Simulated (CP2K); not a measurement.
# MNDO run of C2H6AlO− (SMILES C1[CH2][AlH2-][O]1)

Aim: the energy difference between two shapes of C2H6AlO− at MNDO, from 2 runs. 

Program for the calculation: CP2K 2026.2.

1 further run of the same task is left out (set aside as unsound or not needed).

## Step 1: The molecule

The species is C2H6AlO− (10 atoms), meant as a singlet with charge -1. SMILES: `C1[CH2][AlH2-][O]1`. Geometry: a GFN2-xTB relaxation, a rough one for these elements and not checked as a minimum.

Bond lengths: C1–C2 1.538 Å, C2–Al3 2.072 Å, C1–O4 1.421 Å, Al3–O4 1.760 Å, C1–H5 1.102 Å, C1–H6 1.102 Å, C2–H7 1.099 Å, C2–H8 1.100 Å, Al3–H9 1.600 Å, Al3–H10 1.599 Å. Some angles: C1–C2–Al3 80.0°, C2–C1–O4 108.0°, C2–Al3–O4 76.9°, C1–O4–Al3 95.0°, C1–C2–H7 109.8°, C1–C2–H8 109.7°, Al3–C2–H7 124.1°, Al3–C2–H8 122.6°, C2–C1–H5 112.7°, C2–C1–H6 112.5°.

## Step 2: A single-point energy at MNDO

gas.inp reads:

```
&GLOBAL
    PROJECT_NAME gas
    RUN_TYPE ENERGY
    PRINT_LEVEL MEDIUM
&END GLOBAL

&FORCE_EVAL
    METHOD Quickstep
    &DFT
        CHARGE -1
        &QS
            METHOD MNDO
            EPS_DEFAULT 1.0E-10
            &SE
                &COULOMB
                    CUTOFF [angstrom] 50
                    RC_RANGE [angstrom] 0
                &END COULOMB
                &EXCHANGE
                    CUTOFF [angstrom] 50
                    RC_RANGE [angstrom] 0
                &END EXCHANGE
            &END SE
        &END QS
        &POISSON
            PERIODIC NONE
            POISSON_SOLVER ANALYTIC
        &END POISSON
        # SCF settings
        &SCF
            SCF_GUESS ATOMIC
            EPS_SCF 1.0E-06
            MAX_SCF 100
            &DIAGONALIZATION
                ALGORITHM STANDARD
            &END DIAGONALIZATION
            &MIXING
                METHOD DIRECT_P_MIXING
                ALPHA 0.4
            &END MIXING
        &END SCF
        &PRINT
            &MOMENTS
                PERIODIC F
                REFERENCE COM
                MAX_MOMENT 1
            &END MOMENTS
            &MO ON
                ENERGIES T
                OCCUPATION_NUMBERS T
                NDIGITS 6
                &EACH
                    QS_SCF 0
                &END EACH
                ADD_LAST NUMERIC
            &END MO
            &HIRSHFELD OFF
            &END HIRSHFELD
        &END PRINT
    &END DFT
    &SUBSYS
        # vacuum box
        &CELL
            ABC 11.7 11.9 11.7
            PERIODIC NONE
        &END CELL
        &COORD
            C     -0.939910     0.525170    -0.159640
            C      0.372970     0.200530    -0.891420
            Al     0.729580    -0.742080     0.918950
            O     -0.880350    -0.062700     1.132530
            H     -1.826460     0.127680    -0.679820
            H     -1.099570     1.608640    -0.039980
            H      0.863360     1.131840    -1.208850
            H      0.155400    -0.354790    -1.815500
            H      0.773730    -2.341110     0.887660
            H      1.851240    -0.093190     1.856060
        &END COORD
        &TOPOLOGY
            &CENTER_COORDINATES
            &END CENTER_COORDINATES
        &END TOPOLOGY
    &END SUBSYS
&END FORCE_EVAL
```

Run with:

```console
$ OMP_NUM_THREADS=1 cp2k.psmp gas.inp > gas.out
```

The program printed, shortened:

```text
CP2K| version string:                                       CP2K version 2026.2
[...]
 GLOBAL| Method name                                                        CP2K
[...]
 GLOBAL| Run type                                                         ENERGY
[...]
                             - Atoms:                                         10
[...]
                             - Spherical basis functions:                     22
[...]
 Number of electrons:                                                         24
[...]
     1 P_Mix/Diag. 0.40E+00    0.0     0.78139847       -20.0534170421 -2.01E+01
[...]
    17 DIIS/Diag.  0.20E-06    0.0     0.00000019       -26.1783790510 -6.00E-12
  *** SCF run converged in    17 steps ***
  Core-core repulsion energy [eV]:                           1383.33976006729245
  Core Hamiltonian energy [eV]:                             -1131.55307234725319
  Two-electron integral energy [eV]:                        -1928.27321763861164
  Electronic energy [eV]:                                   -2095.68968116655878
  Total energy [eV]:                                         -712.34992109926645
  Atomic reference energy [eV]:                               709.19830150576013
  Heat of formation [kcal/mol]:                               -72.67808014227181
[...]
 SE_DIPOLE| Moment [Debye]          1.44041664      -1.51049134       1.88888208
 SE_DIPOLE| Derivative [a.u.]       0.00000000       0.00000000       0.00000000
 ENERGY| Total FORCE_EVAL ( QS ) energy [hartree]            -26.178379051002700
[...]
```

Run time: 0.31 s. Hardware: 1 thread of Arm Neoverse V1, shared host.

## Step 3: The distorted shape

run.inp reads:

```
&GLOBAL
  PROJECT run
  RUN_TYPE ENERGY
  PRINT_LEVEL MEDIUM
&END GLOBAL

&FORCE_EVAL
  METHOD QUICKSTEP
  &DFT
    CHARGE -1
    MULTIPLICITY 1
    ! Quickstep
    &QS
      METHOD MNDO
      EPS_DEFAULT 1.0E-10
      &SE
        &COULOMB
          CUTOFF [angstrom] 50
          RC_RANGE [angstrom] 0
        &END COULOMB
        &EXCHANGE
          CUTOFF [angstrom] 50
          RC_RANGE [angstrom] 0
        &END EXCHANGE
      &END SE
    &END QS
    ! cluster boundary conditions
    &POISSON
      PERIODIC NONE
      POISSON_SOLVER ANALYTIC
    &END POISSON
    &SCF
      SCF_GUESS ATOMIC
      EPS_SCF 1.0E-06
      MAX_SCF 100
      &DIAGONALIZATION
        ALGORITHM STANDARD
      &END DIAGONALIZATION
      &MIXING
        METHOD DIRECT_P_MIXING
        ALPHA 0.4
      &END MIXING
    &END SCF
    ! extra output
    &PRINT
      &MOMENTS
        PERIODIC F
        REFERENCE COM
        MAX_MOMENT 1
      &END MOMENTS
      &MO ON
        ENERGIES T
        OCCUPATION_NUMBERS T
        NDIGITS 6
        &EACH
          QS_SCF 0
        &END EACH
        ADD_LAST NUMERIC
      &END MO
      &HIRSHFELD OFF
      &END HIRSHFELD
    &END PRINT
  &END DFT
  &SUBSYS
    ! vacuum box
    &CELL
      ABC [angstrom] 11.7 11.9 11.7
      PERIODIC NONE
    &END CELL
    &COORD
      C     -0.920141     0.512009    -0.175425
      C      0.361252     0.193779    -0.893794
      Al     0.766831    -0.742333     0.933889
      O     -0.874072    -0.047404     1.146963
      H     -1.833272     0.104883    -0.673502
      H     -1.135682     1.595907    -0.013500
      H      0.843964     1.110061    -1.253170
      H      0.171345    -0.357553    -1.816213
      H      0.751578    -2.321311     0.874355
      H      1.851905    -0.097704     1.866577
    &END COORD
    &TOPOLOGY
      &CENTER_COORDINATES
      &END CENTER_COORDINATES
    &END TOPOLOGY
  &END SUBSYS
&END FORCE_EVAL
```

Run with:

```console
$ OMP_NUM_THREADS=1 cp2k.psmp -i run.inp -o run.out
```

The program printed, shortened:

```text
CP2K| version string:                                       CP2K version 2026.2
[...]
 GLOBAL| Method name                                                        CP2K
[...]
 GLOBAL| Run type                                                         ENERGY
[...]
                             - Atoms:                                         10
[...]
                             - Spherical basis functions:                     22
[...]
 Number of electrons:                                                         24
[...]
     1 P_Mix/Diag. 0.40E+00    0.0     0.78104121       -20.0669766532 -2.01E+01
[...]
    17 DIIS/Diag.  0.18E-06    0.0     0.00000020       -26.1761744861 -5.11E-12
  *** SCF run converged in    17 steps ***
  Core-core repulsion energy [eV]:                           1381.13880655680555
  Core Hamiltonian energy [eV]:                             -1131.44990189262035
  Two-electron integral energy [eV]:                        -1923.95767300576495
  Electronic energy [eV]:                                   -2093.42873839550248
  Total energy [eV]:                                         -712.28993183869727
  Atomic reference energy [eV]:                               709.19830150576013
  Heat of formation [kcal/mol]:                               -71.29469481991281
[...]
 SE_DIPOLE| Moment [Debye]          1.09709916      -1.37977687       1.82810767
 SE_DIPOLE| Derivative [a.u.]       0.00000000       0.00000000       0.00000000
 ENERGY| Total FORCE_EVAL ( QS ) energy [hartree]            -26.176174486145385
[...]
```

Wall time 0.33 s (1 thread of Arm Neoverse V1, shared host).

## Step 4: Summary of results

At MNDO:

| quantity | value |
| --- | --- |
| first shape: total energy | -26.17838 Eh |
| first shape: HOMO energy | -4.44 eV |
| first shape: heat of formation | -72.7 kcal/mol |
| distorted shape: total energy | -26.17617 Eh |
| distorted shape: HOMO energy | -4.41 eV |
| distorted shape: heat of formation | -71.3 kcal/mol |
| energy change with the atoms displaced | 0.060 eV |

In words: With the atoms displaced the energy rises by 0.06 eV (5.8 kJ/mol). The first shape isn't relaxed at this level, so the change isn't measured from a minimum.
